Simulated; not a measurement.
**GaH8NSSi: atomisation energy in Python**

How much energy holds GaH8NSSi together? The task is an atomisation energy, for GaH8NSSi.

Computed with an electronic-structure code, driven from Python. Level of theory: B3LYP/def2-SVP.

### Step 1. The system

Bond lengths: N1–Ga2 1.911 Å, Ga2–S3 2.267 Å, S3–Si4 2.148 Å, N1–H5 1.044 Å, N1–H6 1.044 Å, N1–H7 1.044 Å, Ga2–H8 1.610 Å, Ga2–H9 1.610 Å, Si4–H10 1.471 Å, Si4–H11 1.470 Å, Si4–H12 1.471 Å. Angles (14 of 19 angles, heavy atoms first): N1–Ga2–S3 109.6°, Ga2–S3–Si4 92.7°, N1–Ga2–H8 109.4°, N1–Ga2–H9 109.5°, S3–Ga2–H8 109.3°, S3–Ga2–H9 109.7°, Ga2–N1–H5 109.9°, Ga2–N1–H6 109.8°, Ga2–N1–H7 109.9°, S3–Si4–H10 109.7°, S3–Si4–H11 109.3°, S3–Si4–H12 109.7°, H8–Ga2–H9 109.3°, H5–N1–H6 109.1°.

The script holds or builds the structure itself.

### Step 2. The script

File tae_gah8nssi.py:

```python
from collections import Counter

import dft as az


def energy(molecule, charge=0, unpaired=0):
    calc = (
        molecule.calculation()
        .basis(gaussian="def2-SVP")
        .functional("b3lyp")
    )
    if charge:
        calc = calc.charge(charge)
    if unpaired:
        calc = calc.spin("collinear", total=unpaired)
    return calc.run().report["free_energy_ev"]


def main() -> None:
    geometry = (
        az.Crystal.molecule()
        .atom("N", (-1.4401, 0.7468, 0.7011))
        .atom("Ga", (-1.0228, -0.7827, -0.3666))
        .atom("S", (0.5499, -0.231, -1.9028))
        .atom("Si", (2.0598, 0.0556, -0.4028))
        .atom("H", (-2.4568, 0.7464, 0.9398))
        .atom("H", (-0.8822, 0.7252, 1.5837))
        .atom("H", (-1.2131, 1.6202, 0.1755))
        .atom("H", (-2.3529, -1.2854, -1.1218))
        .atom("H", (-0.4689, -1.9629, 0.5789))
        .atom("H", (1.6526, 1.1336, 0.5109))
        .atom("H", (3.3265, 0.4244, -1.0518))
        .atom("H", (2.2479, -1.1902, 0.3558))
    )

    unpaired = {"N": 3, "Ga": 1, "S": 2, "Si": 2, "H": 1}
    counts = Counter(site.symbol for site in geometry.cartesian_sites)
    atom_energy = {s: energy(az.Crystal.molecule().atom(s, (0, 0, 0)), 0, unpaired[s]) for s in counts}
    whole = energy(geometry, 0, 0)
    for s, e in atom_energy.items():
        print(f"{s:2s} x{counts[s]}  {e:14.5f} eV")
    print(f"GaH8NSSi: {whole:.5f} eV")
    split = sum(counts[s] * e for s, e in atom_energy.items()) - whole
    print(f"atomisation energy (no zero-point term): {23.060548 * split:.1f} kcal/mol, {split / sum(counts.values()):.3f} eV an atom")


if __name__ == "__main__":
    main()
```

### Step 3. Launch

Command:

```console
$ python tae_gah8nssi.py
```

What it wrote:

```text
N  x1     -1484.04864 eV
Ga x1    -52371.40128 eV
S  x1    -10830.00002 eV
Si x1     -7872.08217 eV
H  x8       -13.63995 eV
GaH8NSSi: -72701.59757 eV
atomisation energy (no zero-point term): 805.9 kcal/mol, 2.912 eV an atom
```

Wall time 6.3 s (1 thread of Arm Neoverse V2, shared host); peak memory 0.35 GiB.

### Step 4. The runs side by side

The 6 runs, in the order started:

```
run    system  unpaired or total moment  energy (eV)  <S²>  SCF cycles  CPU time (s)
  1         N                         3   -1484.0486  3.75          11           0.1
  2        Ga                         1  -52371.4013  0.75          23          0.55
  3         S                         2  -10830.0000  2.00          13          0.16
  4        Si                         2   -7872.0822  2.00          25          0.27
  5         H                         1     -13.6399  0.75           6          0.04
  6  GaH8NSSi                   not set  -72701.5976  0.00          16           4.8
```

Totals carry meaning only in balanced differences at one level of theory.

### Step 5. Outcome

| quantity | value |
| --- | --- |
| atomisation energy, no zero point | 805.9 kcal/mol |
| runs compared | 6 |

What this shows: Zero-point motion and spin-orbit terms of the atoms are left out, and both would lower it. 805.9 kcal/mol from the electronic energies, without the zero-point term. Notes:
- The geometry is a force-field or estimated start, not a minimum of this method, and the basis set is short of its limit. All parts are taken at fixed geometry, without zero-point energy.
- b3lyp holds the VWN-RPA fit, as in Gaussian; the form of ORCA and Turbomole is b3lyp5.
